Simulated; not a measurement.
# Nb3Te8Mo: further runs on a relaxed guess, part 2 of 3

This session takes a relaxed cell of Nb3Te8Mo and sets out to see whether it has a gap, which orbitals make up the states near it and how charge is shared, tighten the relaxation, compute its phonons and repeat the electronic structure at other levels of theory.

DFT PBE, scalar-relativistic, plane waves, PAW. Earlier steps stand in the parts before.

### 3 A stricter relaxation, on the response runs' mesh and smearing

Contents of input.yaml:

```yaml
crystal:
  lattice:
    - [3.6555852111, 0.0, 0.0]
    - [-1.8277926056, 3.1658296585, 0.0]
    - [0.0, 0.0, 29.2752893855]
  atoms:
    - { symbol: Nb, position: [0.3333333333, 0.6666666667, 0.0] }
    - { symbol: Nb, position: [0.6666666667, 0.3333333333, 0.2513024757] }
    - { symbol: Nb, position: [0.6666666667, 0.3333333333, 0.7486975243] }
    - { symbol: Te, position: [0.3333333333, 0.6666666667, 0.1879036186] }
    - { symbol: Te, position: [0.3333333333, 0.6666666667, 0.6853680617] }
    - { symbol: Te, position: [0.6666666667, 0.3333333333, 0.9365897013] }
    - { symbol: Te, position: [0.6666666667, 0.3333333333, 0.4394681067] }
    - { symbol: Te, position: [0.3333333333, 0.6666666667, 0.3146319383] }
    - { symbol: Te, position: [0.3333333333, 0.6666666667, 0.8120963814] }
    - { symbol: Te, position: [0.6666666667, 0.3333333333, 0.0634102987] }
    - { symbol: Te, position: [0.6666666667, 0.3333333333, 0.5605318933] }
    - { symbol: Mo, position: [0.3333333333, 0.6666666667, 0.5] }
basis:
  ecutwfc: 420
kpoints:
  mp_grid: { grid: [12, 12, 2] }
hamiltonian:
  xc: pbe
scf:
  occupations: { method: fermi_dirac, width: 0.15 }
output:
  forces: true
  stress: true
  eigenvalues: true
relax:
  adjacent_minimum: "off"
  f_tol: 0.001
  max_steps: 60
  cell: { stress_tol: 0.01 }
```

Run with:

```sh
dft run input.yaml --threads 4 --pin off --max-ram 8192MiB --backend cpu --events-out ev --progress --plain --runs-dir out
```

Standard output:

```text
Warning: RAYON_NUM_THREADS=4 ignored (pool sized by the plan → 4); use --threads N
band count auto-derived: 112 (N_el = 181.0; filled up to band 91; 109 by the electrons, moments and atoms)
Engine: dft, x86_64-unknown-linux-gnu
Pseudopotentials: kind: paw
Pseudopotential: Nb, paw, valence charge 13, recommended cutoff 420 eV (normal), Nb.paw
Pseudopotential: Te, paw, valence charge 16, recommended cutoff 420 eV (normal), Te.paw
Pseudopotential: Mo, paw, valence charge 14, recommended cutoff 420 eV (normal), Mo.paw
Functional definition: PBE
  parameter kappa = 0.804
  parameter beta = 0.06672455060314922
  exchange = pbe_x(kappa = kappa, mu = beta*pi^2/3)
  correlation = pbe_c(beta = beta)
Crystal: 12 atoms, lattice volume = 338.802 Å³
Basis set: ecut = 420 eV, 6517 PW (Γ), exchange–correlation on 50×50×400 points (8 copies of the dense FFT grid, shifted against one another)
Bands: 112, of which v1, the nominal top of the filled ones, is band 91 counted from 1 (90 counted from 0)
Symmetry: 12 space group operations
Space group: P-6m2 (ITA 187), of the structure as read, at distance tolerance 7.0e-5 Å
k-points: 38 of 288 (time reversal used)
Non-local potential: Nb, projectors of the file, l = 0: 3, l = 1: 2, l = 2: 2, l = 3: 1
Non-local potential: Te, projectors of the file, l = 0: 2, l = 1: 2, l = 2: 2, l = 3: 2
Non-local potential: Mo, projectors of the file, l = 0: 3, l = 1: 2, l = 2: 2, l = 3: 1
PAW form: soft (Blöchl's): semilocal exchange-correlation on the pseudo side does not see the compensation charge
PAW one-centre angular grid: Nb, 590 points (default); XC on 64 Gauss nodes
PAW one-centre angular grid: Te, 590 points (default); XC on 64 Gauss nodes
PAW one-centre angular grid: Mo, 590 points (default); XC on 64 Gauss nodes
Initial density: superposition of atomic densities (neutral atoms: chi_scale 0, normalization atom), corrected by the library's trained network
Initial wavefunctions: pseudopotential atomic-orbital guess
Functional: x = pbe(κ = 0.804, μ = 0.2195149727645171), c = pbe(β = 0.06672455060314922)
SCF iter   1: F=—  HF=-74457.546123 eV  |F-HF|=—  |Δ(HF+E_count)|=         —  Δρ=4.48e-3  dr2=1.39e-1  ethr=1.77e-3  ⟨swp⟩=6.6  Hψ=16077  notcnv=0
preconditioner: auto → LDOS  [metal: Δε(μ)=0.034 eV  Ē_g=7.274 eV  σ=0.150 eV  W_gap=0.06  n_scr=100 (ndim 8)  ℏωp=16.8 eV  f_vac=0.047  D(μ)=7.87/eV (n_scr^D=48)  β→1.0]
SCF iter   2: F=—  HF=-74457.560556 eV  |F-HF|=—  |Δ(HF+E_count)|=   1.44e-2  Δρ=1.98e-3  dr2=2.05e-2  ethr=7.66e-5  ⟨swp⟩=2.0  Hψ=6048  notcnv=0  defer=1
SCF iter   3: F=—  HF=-74457.562076 eV  |F-HF|=—  |Δ(HF+E_count)|=   1.52e-3  Δρ=2.08e-3  dr2=3.79e-2  ethr=1.13e-5  ⟨swp⟩=2.0  Hψ=7782  notcnv=0  defer=1
SCF iter   4: F=—  HF=-74457.558027 eV  |F-HF|=—  |Δ(HF+E_count)|=   4.05e-3  Δρ=5.28e-4  dr2=1.97e-3  ethr=1.13e-5  ⟨swp⟩=2.0  Hψ=5142  notcnv=0  defer=1
SCF iter   5: F=—  HF=-74457.557640 eV  |F-HF|=—  |Δ(HF+E_count)|=   3.87e-4  Δρ=1.74e-4  dr2=2.67e-4  ethr=1.09e-6  ⟨swp⟩=2.0  Hψ=7354  notcnv=0  defer=1
SCF iter   6: F=—  HF=-74457.557621 eV  |F-HF|=—  |Δ(HF+E_count)|=   1.85e-5  Δρ=6.29e-5  dr2=1.93e-5  ethr=1.48e-7  ⟨swp⟩=2.2  Hψ=5425  notcnv=0  defer=1
SCF iter   7: F=—  HF=-74457.557600 eV  |F-HF|=—  |Δ(HF+E_count)|=   2.13e-5  Δρ=2.00e-5  dr2=1.56e-6  ethr=1.07e-8  ⟨swp⟩=2.0  Hψ=7498  notcnv=0  defer=2
SCF iter   8: F=-74457.557600 eV  HF=-74457.557600 eV  |F-HF|=4.58e-9  |Δ(HF+E_count)|=   1.62e-7  Δρ=4.12e-6  dr2=6.65e-8  ethr=5.52e-11  ⟨swp⟩=5.3  Hψ=19693  notcnv=0
SCF 1 converged in 8 iterations: F = -74457.557600 eV  dr2 = 6.65e-8
relax step   1: F+E_penalty+E_count = -74457.55760038 eV  Δ(F+E_penalty+E_count) = +0.000e0 eV  max|allowed force component| = 3.624e-2 eV/Å  Δτ_max = 0.0000 Å  P = +0.029 GPa  Ω = 338.802 Å³  (8 SCF iters, dr2 threshold 1.00e-7 eV, accepted)
[... from here on, the SCF cycles and remarks between the steps are left out ...]
relax step   2: F+E_penalty+E_count = -74457.55540811 eV  Δ(F+E_penalty+E_count) = +2.192e-3 eV  max|allowed force component| = 7.866e-2 eV/Å  Δτ_max = 0.0181 Å  P = -0.070 GPa  Ω = 336.634 Å³  energy of the carried Pulay correction = +3.500e-4 eV  (8 SCF iters, dr2 threshold 8.21e-8 eV, rejected (line search))
relax step   3: F+E_penalty+E_count = -74457.55820932 eV  Δ(F+E_penalty+E_count) = -6.089e-4 eV  max|allowed force component| = 1.077e-2 eV/Å  Δτ_max = 0.0069 Å  P = +0.015 GPa  Ω = 338.419 Å³  energy of the carried Pulay correction = +6.161e-5 eV  (11 SCF iters, accepted)
relax step   4: F+E_penalty+E_count = -74457.55819691 eV  Δ(F+E_penalty+E_count) = +1.242e-5 eV  max|allowed force component| = 1.132e-2 eV/Å  Δτ_max = 0.0025 Å  P = -0.007 GPa  Ω = 338.629 Å³  energy of the carried Pulay correction = +2.780e-5 eV  (7 SCF iters, dr2 threshold 7.25e-9 eV, accepted)
relax step   5: F+E_penalty+E_count = -74457.55810266 eV  Δ(F+E_penalty+E_count) = +9.425e-5 eV  max|allowed force component| = 1.044e-2 eV/Å  Δτ_max = 0.0024 Å  P = -0.050 GPa  Ω = 339.067 Å³  energy of the carried Pulay correction = -4.268e-5 eV  (7 SCF iters, dr2 threshold 8.00e-9 eV, rejected (line search))
relax step   6: F+E_penalty+E_count = -74457.55819444 eV  Δ(F+E_penalty+E_count) = +2.465e-6 eV  max|allowed force component| = 9.582e-4 eV/Å  Δτ_max = 0.0013 Å  P = -0.001 GPa  Ω = 338.740 Å³  energy of the carried Pulay correction = +9.926e-6 eV  (10 SCF iters, accepted)
relax step   7: F+E_penalty+E_count = -74457.55817693 eV  Δ(F+E_penalty+E_count) = +1.751e-5 eV  max|allowed force component| = 4.908e-4 eV/Å  Δτ_max = 0.0021 Å  P = -0.001 GPa  Ω = 338.872 Å³  energy of the carried Pulay correction = -1.134e-5 eV  (9 SCF iters, accepted)
relax step   8: F+E_penalty+E_count = -74457.55819959 eV  Δ(F+E_penalty+E_count) = -2.266e-5 eV  max|allowed force component| = 4.929e-4 eV/Å  Δτ_max = 0.0000 Å  P = -0.001 GPa  Ω = 338.872 Å³  stress off target by 1.85e-3 GPa  SCF on the basis re-selected at this cell (its energy is not comparable with the rows above)  (7 SCF iters)
basis re-selected at this cell: Δ(F+E_penalty+E_count) = -2.266e-5 eV, ΔP = -0.000 GPa vs the last step (what re-selecting the basis moved, of the pressure what is left beyond the Pulay correction that the steps carried, after the strain that the cell walked since its last selection, with what the two solves' SCF thresholds leave and, on support functions, any second-order correction that the steps lacked; it is no measure of the basis error at this ecutwfc). This SCF's stress stands 1.85e-3 GPa from its target on what of the cell is left free (relax.cell.stress_tol is 1.00e-2 GPa) and its largest allowed force component is 4.93e-4 eV/Å (relax.f_tol is 1.00e-3 eV/Å): within both
SCF converged after 7 iterations
Free energy (F): -74457.558200 eV
Harris-Foulkes:  -74457.558200 eV  (|F-HF|=2.91e-11)
Internal energy: -74456.987421 eV  (E = F + TS)
E sigma→0 (E₀):  -74457.272810 eV
Entropy (-TS):   -0.570779 eV (-47.565 meV/atom)
Fermi energy:    10.496160 eV
--- Per-component energies (eV) ---
  E_band       = -2533.189186
  E_kinetic    = 3064.568225
  E_local      = -15690.301733  (includes V_loc(G=0)·N_el)
  E_nonlocal   = -1976.723278
  E_hartree    = 8638.715004
  E_xc         = -1702.448177
  E_vxc        = -1698.587264  (∫ρ·V_xc dr)
  E_paw        = -49722.913752  (= ΣΔE_a)
  E_vpaw       = -3509.573765  (= ΣTr[D̂ρ^β])
  E_aug_tail   = -0.001380  (compensation charges beyond the density's cutoff)
  E_ewald      = -17067.882328
  E_smearing   = -0.570779  (= −TS)
  E_closure    = 0.000000  (closes the sum)
  Σ components = -74457.558200   (vs F -74457.558200, Δ=0.00e0)
--- Forces (eV/Å), atoms counted from 1 ---
  atom   1  Nb    -0.00000000    -0.00000000     0.00000000
  atom   2  Nb     0.00000000     0.00000000     0.00023355
  atom   3  Nb    -0.00000000     0.00000000    -0.00023355
  atom   4  Te     0.00000000    -0.00000000     0.00021028
  atom   5  Te    -0.00000000    -0.00000000     0.00049286
  atom   6  Te     0.00000000     0.00000000     0.00047790
  atom   7  Te     0.00000000     0.00000000    -0.00037550
  atom   8  Te    -0.00000000    -0.00000000    -0.00049286
  atom   9  Te     0.00000000    -0.00000000    -0.00021028
  atom  10  Te     0.00000000     0.00000000    -0.00047790
  atom  11  Te     0.00000000     0.00000000     0.00037550
  atom  12  Mo    -0.00000000    -0.00000000     0.00000000
  max |Σ_I F_I| component: 1.39e-17 eV/Å
--- Stress (GPa, compression-positive) ---
       -0.001845      -0.000000       0.000000
       -0.000000      -0.001845       0.000000
        0.000000       0.000000       0.000198
  P = ⅓ Tr σ = -0.0012 GPa (-0.012 kbar)
--- Band table (eV; the first three rows and the last of 38) ---
  k-point 0: bands = ["-50.5834", "-44.4350", "-44.4350", "-44.4320", "-26.3149", "-26.3149", "-26.3037", "-26.3037", "-26.2565", "-26.2565", "-26.2461", "-26.2461", "-26.2347", "-26.2244", "-25.8410", "-25.8410", "-25.8410", "-25.8410", "-25.8316", "-25.8316", "-25.8296", "-25.8296", "-25.8296", "-25.8296", "-25.8293", "-25.8293", "-25.7973", "-25.7973", "-25.7973", "-25.7973", "-25.7881", "-25.7881", "-25.7857", "-25.7857", "-25.7856", "-25.7856", "-25.7847", "-25.7847", "-25.7827", "-25.7827", "-25.7743", "-25.7700", "-25.7699", "-25.7681", "-24.6760", "-24.6219", "-24.6219", "-20.5034", "-20.5034", "-20.4980", "-20.4615", "-20.4615", "-20.4615", "-20.4615", "-20.4591", "-20.4591", "-2.1486", "-1.6998", "-1.6568", "-1.5605", "-1.1669", "-0.8671", "-0.7786", "-0.6632", "5.2175", "5.6316", "5.7729", "6.2698", "7.9895", "8.3769", "8.3769", "8.8525", "8.8816", "9.1585", "9.1585", "9.2460", "9.2460", "9.2489", "9.2489", "9.2589", "9.2589", "10.0127", "10.0647", "10.0768", "10.0768", "10.0856", "10.0856", "10.1030", "10.1030", "10.6314", "10.9173", "11.0625", "12.9365", "12.9365", "13.2117", "13.2117", "13.4457", "13.4457", "13.4658", "13.4658", "13.4892", "13.4892", "13.6533", "13.6533", "13.7078", "13.7078", "13.7640", "13.7640", "15.4930", "15.8004", "15.8919", "16.0832"]
[... 3 lines left out ...]
--- Relaxed structure (7 steps of the walk, 5 accepted, 1 SCFs on fresh bases) ---
  F+E_penalty+E_count = -74457.55819959 eV   max|allowed force component| = 4.929e-4 eV/Å   (the final SCF, on the basis selected at the relaxed cell)
  cell:  # Å, volume = 338.8722 Å³
    - [3.6514309992014318, 2.883468686904725e-11, 0.0]
    - [-1.8257154996256877, 3.162232005460019, 0.0]
    - [0.0, 0.0, 29.348041482272805]
  atoms:
    - { symbol: Nb, position: [0.33333333333333326, 0.6666666666666667, 7.098321511246297e-21] }
    - { symbol: Nb, position: [0.6666666666666666, 0.33333333333333337, 0.25100725148112735] }
    - { symbol: Nb, position: [0.6666666666666666, 0.33333333333333337, 0.7489927485188728] }
    - { symbol: Te, position: [0.33333333333333326, 0.6666666666666667, 0.18764746294011408] }
    - { symbol: Te, position: [0.33333333333333326, 0.6666666666666667, 0.6856160761804311] }
    - { symbol: Te, position: [0.6666666666666666, 0.33333333333333337, 0.9365901160261109] }
    - { symbol: Te, position: [0.6666666666666666, 0.33333333333333337, 0.4395440396860611] }
    - { symbol: Te, position: [0.33333333333333326, 0.6666666666666667, 0.31438392381956887] }
    - { symbol: Te, position: [0.33333333333333326, 0.6666666666666667, 0.8123525370598857] }
    - { symbol: Te, position: [0.6666666666666666, 0.33333333333333337, 0.06340988397388905] }
    - { symbol: Te, position: [0.6666666666666666, 0.33333333333333337, 0.5604559603139389] }
    - { symbol: Mo, position: [0.33333333333333326, 0.6666666666666667, 0.49999999999999994] }
```

It took 9.5 min on 4 threads of Intel Xeon at 2.50GHz (Skylake/Cascade Lake), shared host; peak memory 1.7 GiB.

Relaxation path:

```
step  energy from step 1 (eV/cell)  largest force component (eV/Å)  pressure (GPa)  volume (Å³)
   1                        0.0000                          0.0362            0.03       338.80
   2                        0.0022                          0.0787           -0.07       336.63
   3                       -0.0006                          0.0108            0.01       338.42
   4                       -0.0006                          0.0113           -0.01       338.63
   5                       -0.0005                          0.0104           -0.05       339.07
   6                       -0.0006                          0.0010            0.00       338.74
   7                       -0.0006                          0.0005            0.00       338.87
   8                       -0.0006                          0.0005            0.00       338.87
```

Step 1 is the start. Step 8 repeats the geometry before it on a plane-wave basis chosen anew for that cell, so its energy need not be comparable with the rows above. Steps 2, 5 were tried and not accepted.

|  | before | after | change |
| --- | --- | --- | --- |
| a (Å) | 3.656 | 3.651 | -0.1 % |
| b (Å) | 3.656 | 3.651 | -0.1 % |
| c (Å) | 29.275 | 29.348 | +0.2 % |
| volume (Å³/atom) | 28.23 | 28.24 | 0.0 % |
| shortest distance (Å) | 2.756 | 2.755 | 0.0 % |
| space group (0.01 Å) | P-6m2 | P-6m2 | same |

Forces and stress were held to the start's 12 operations: a distortion of lower symmetry was not tested.

### 4 Changing settings: hubbard.sites [{species: Mo, l: d, u_eff: 4.0}], hubbard.double_counting fll

Contents of input.yaml:

```yaml
crystal:
  lattice:
    - [3.6514309992, 0.0, 0.0]
    - [-1.8257154996, 3.1622320055, 0.0]
    - [0.0, 0.0, 29.3480414823]
  atoms:
    - { symbol: Nb, position: [0.3333333333, 0.6666666667, 0.0] }
    - { symbol: Nb, position: [0.6666666667, 0.3333333333, 0.2510072515] }
    - { symbol: Nb, position: [0.6666666667, 0.3333333333, 0.7489927485] }
    - { symbol: Te, position: [0.3333333333, 0.6666666667, 0.1876474629] }
    - { symbol: Te, position: [0.3333333333, 0.6666666667, 0.6856160762] }
    - { symbol: Te, position: [0.6666666667, 0.3333333333, 0.936590116] }
    - { symbol: Te, position: [0.6666666667, 0.3333333333, 0.4395440397] }
    - { symbol: Te, position: [0.3333333333, 0.6666666667, 0.3143839238] }
    - { symbol: Te, position: [0.3333333333, 0.6666666667, 0.8123525371] }
    - { symbol: Te, position: [0.6666666667, 0.3333333333, 0.063409884] }
    - { symbol: Te, position: [0.6666666667, 0.3333333333, 0.5604559603] }
    - { symbol: Mo, position: [0.3333333333, 0.6666666667, 0.5] }
basis:
  ecutwfc: 420
kpoints:
  mp_grid: { grid: [12, 12, 2] }
hamiltonian:
  xc: pbe
  hubbard: { sites: [{ species: Mo, l: d, u_eff: 4.0 }], double_counting: fll }
scf:
  occupations: { method: fermi_dirac, width: 0.15 }
output:
  forces: true
  eigenvalues: true
  stress: true
```

Run with:

```sh
dft run input.yaml --threads 4 --pin off --max-ram 8192MiB --backend cpu --events-out ev --progress --plain --runs-dir out
```

Standard output, cut to the lines that bear on the results:

```text
Warning: RAYON_NUM_THREADS=4 ignored (pool sized by the plan → 4); use --threads N
Nb: projections on atomic orbitals take those of the free atom [Ar 3d10] 4s2 4p6 4d4 5s1, of charge +0.00 (hamiltonian.pseudopotentials.projection_atoms); the dataset's partial waves leave at most 4.9e-6 of an orbital's norm unspanned inside its sphere
[...]
  atom   5  Te    -0.00000000     0.00000000    -0.00021806
  atom   6  Te    -0.00000000    -0.00000000     0.00059080
  atom   7  Te     0.00000000    -0.00000000     0.06507589
  atom   8  Te    -0.00000000     0.00000000     0.00021806
[...]
--- Stress (GPa, compression-positive) ---
       -0.065641      -0.000000       0.000000
        0.000000      -0.065641       0.000000
        0.000000       0.000000      -0.114933
  P = ⅓ Tr σ = -0.0821 GPa (-0.821 kbar)
--- Band table (eV; the first three rows and the last of 38) ---
[...]
Occupation matrices written to <dir>
```

Run time: 2 min. Hardware: 4 threads of Intel Xeon at 2.50GHz (Skylake/Cascade Lake), shared host; peak memory 2.2 GiB.

| run | ending | energy change | pressure (GPa) | gap (eV) | force (eV/Å) | cycles | time |
| --- | --- | --- | --- | --- | --- | --- | --- |
| step 3 | converged | 0 | 0.0 | 0.00 | 0.00 | 67 | 9.5 min |
| variant | converged | +412.6 meV/atom (Hubbard term changed: no physical gain or loss) | -0.1 | 0.00 | 0.07 | 17 | 2 min |

Changing the Hubbard U and double counting of the Hubbard term moves the energy by +412.6 meV/atom, and the largest force goes from 0.00 to 0.07 eV/Å. The U term adds an energy of its own, so the shift says nothing about which run is better.

### 5 Phonons at the zone centre

Contents of input.yaml:

```yaml
crystal:
  lattice:
    - [3.6514309992, 0.0, 0.0]
    - [-1.8257154996, 3.1622320055, 0.0]
    - [0.0, 0.0, 29.3480414823]
  atoms:
    - { symbol: Nb, position: [0.3333333333, 0.6666666667, 0.0] }
    - { symbol: Nb, position: [0.6666666667, 0.3333333333, 0.2510072515] }
    - { symbol: Nb, position: [0.6666666667, 0.3333333333, 0.7489927485] }
    - { symbol: Te, position: [0.3333333333, 0.6666666667, 0.1876474629] }
    - { symbol: Te, position: [0.3333333333, 0.6666666667, 0.6856160762] }
    - { symbol: Te, position: [0.6666666667, 0.3333333333, 0.936590116] }
    - { symbol: Te, position: [0.6666666667, 0.3333333333, 0.4395440397] }
    - { symbol: Te, position: [0.3333333333, 0.6666666667, 0.3143839238] }
    - { symbol: Te, position: [0.3333333333, 0.6666666667, 0.8123525371] }
    - { symbol: Te, position: [0.6666666667, 0.3333333333, 0.063409884] }
    - { symbol: Te, position: [0.6666666667, 0.3333333333, 0.5604559603] }
    - { symbol: Mo, position: [0.3333333333, 0.6666666667, 0.5] }
basis:
  ecutwfc: 420
kpoints:
  mp_grid: { grid: [12, 12, 2] }
hamiltonian:
  xc: pbe
scf:
  occupations: { method: fermi_dirac, width: 0.15 }
output:
  eigenvalues: true
phonons:
  method: dfpt
```

Run with:

```sh
dft run input.yaml --threads 4 --pin off --max-ram 8192MiB --backend cpu --events-out ev --progress --plain --runs-dir out
```

Standard output:

```text
Warning: RAYON_NUM_THREADS=4 ignored (pool sized by the plan → 4); use --threads N
band count auto-derived: 112 (N_el = 181.0; filled up to band 91; 109 by the electrons, moments and atoms)
[... 10 set-up lines as earlier in the session ...]
Crystal: 12 atoms, lattice volume = 338.872 Å³
Basis set: ecut = 420 eV, 6519 PW (Γ), exchange–correlation on 50×50×400 points (8 copies of the dense FFT grid, shifted against one another)
Bands: 112, of which v1, the nominal top of the filled ones, is band 91 counted from 1 (90 counted from 0)
[... 1 set-up line as earlier in the session ...]
k-points: 86 of 288 (irreducible under 2 space group operations, time reversal used)
[... 10 set-up lines as earlier in the session ...]
SCF iter   1: F=—  HF=-74457.547337 eV  |F-HF|=—  |Δ(HF+E_count)|=         —  Δρ=4.50e-3  dr2=1.43e-1  ethr=1.77e-3  ⟨swp⟩=6.6  Hψ=36318  notcnv=0
preconditioner: auto → LDOS  [metal: Δε(μ)=0.024 eV  Ē_g=7.273 eV  σ=0.150 eV  W_gap=0.04  n_scr=100 (ndim 8)  ℏωp=16.8 eV  f_vac=0.048  D(μ)=7.89/eV (n_scr^D=48)  β→1.0]
SCF iter   2: F=—  HF=-74457.561278 eV  |F-HF|=—  |Δ(HF+E_count)|=   1.39e-2  Δρ=2.04e-3  dr2=2.25e-2  ethr=7.87e-5  ⟨swp⟩=2.0  Hψ=13669  notcnv=0  defer=2
SCF iter   3: F=—  HF=-74457.563574 eV  |F-HF|=—  |Δ(HF+E_count)|=   2.30e-3  Δρ=2.27e-3  dr2=4.69e-2  ethr=1.25e-5  ⟨swp⟩=2.0  Hψ=17631  notcnv=0  defer=2
SCF iter   4: F=—  HF=-74457.558614 eV  |F-HF|=—  |Δ(HF+E_count)|=   4.96e-3  Δρ=5.51e-4  dr2=2.07e-3  ethr=1.25e-5  ⟨swp⟩=2.0  Hψ=11660  notcnv=0  defer=2
SCF iter   5: F=—  HF=-74457.558250 eV  |F-HF|=—  |Δ(HF+E_count)|=   3.65e-4  Δρ=1.73e-4  dr2=2.78e-4  ethr=1.14e-6  ⟨swp⟩=2.3  Hψ=16311  notcnv=0  defer=2
SCF iter   6: F=—  HF=-74457.558230 eV  |F-HF|=—  |Δ(HF+E_count)|=   1.93e-5  Δρ=6.30e-5  dr2=1.73e-5  ethr=1.54e-7  ⟨swp⟩=2.1  Hψ=11744  notcnv=0  defer=2
SCF iter   7: F=—  HF=-74457.558233 eV  |F-HF|=—  |Δ(HF+E_count)|=   2.05e-6  Δρ=2.00e-5  dr2=1.63e-6  ethr=9.56e-9  ⟨swp⟩=2.0  Hψ=17265  notcnv=0  defer=2
SCF iter   8: F=—  HF=-74457.558200 eV  |F-HF|=—  |Δ(HF+E_count)|=   3.30e-5  Δρ=4.30e-6  dr2=6.62e-8  ethr=9.02e-10  ⟨swp⟩=2.0  Hψ=17152  notcnv=0  defer=4
SCF iter   9: F=—  HF=-74457.558200 eV  |F-HF|=—  |Δ(HF+E_count)|=   4.10e-8  Δρ=1.41e-6  dr2=5.21e-9  ethr=3.66e-11  ⟨swp⟩=2.0  Hψ=12215  notcnv=0  defer=4
SCF iter  10: F=—  HF=-74457.558200 eV  |F-HF|=—  |Δ(HF+E_count)|=   5.08e-9  Δρ=3.80e-7  dr2=6.13e-10  ethr=2.88e-12  ⟨swp⟩=2.0  Hψ=12455  notcnv=0  defer=4
SCF iter  11: F=—  HF=-74457.558200 eV  |F-HF|=—  |Δ(HF+E_count)|=  1.16e-10  Δρ=9.40e-8  dr2=2.76e-11  ethr=1.00e-12  ⟨swp⟩=2.0  Hψ=11648  notcnv=0  defer=4
SCF iter  12: F=-74457.558200 eV  HF=-74457.558200 eV  |F-HF|=1.46e-11  |Δ(HF+E_count)|=  1.46e-11  Δρ=3.37e-8  dr2=6.37e-12  ethr=1.00e-12  ⟨swp⟩=7.6  Hψ=43725  notcnv=0
SCF 1 converged in 12 iterations: F = -74457.558200 eV  dr2 = 6.37e-12
DFPT response loops at Γ: preconditioner auto → Kerker (q_TF=auto, 2.458 Å⁻¹) (partly filled bands, converged f_vac=0.045); β = 1.00, the filter's whole step (`scf.mixing.beta` (0.50) is not read by the response loops under this deck's `scf.mixing.preconditioner`; to damp them name `kerker` or `kerker_dos`, under which they read `scf.mixing.beta`, and type it under 1.00, their step now; both keys bind the ground state too); Broyden in place of MSR1
the run's response loops start from zero, take more passes and end by a threshold: the memory limit or budget leaves too little room for the subspace of the ground state's own states beside the solves, or none could be made (phonons.method)
```

Run time: 57 min. Hardware: 4 threads of Intel Xeon at 2.50GHz (Skylake/Cascade Lake), shared host.

The run hit its time limit, so its numbers aren't used.

[end of part 2 of 3]
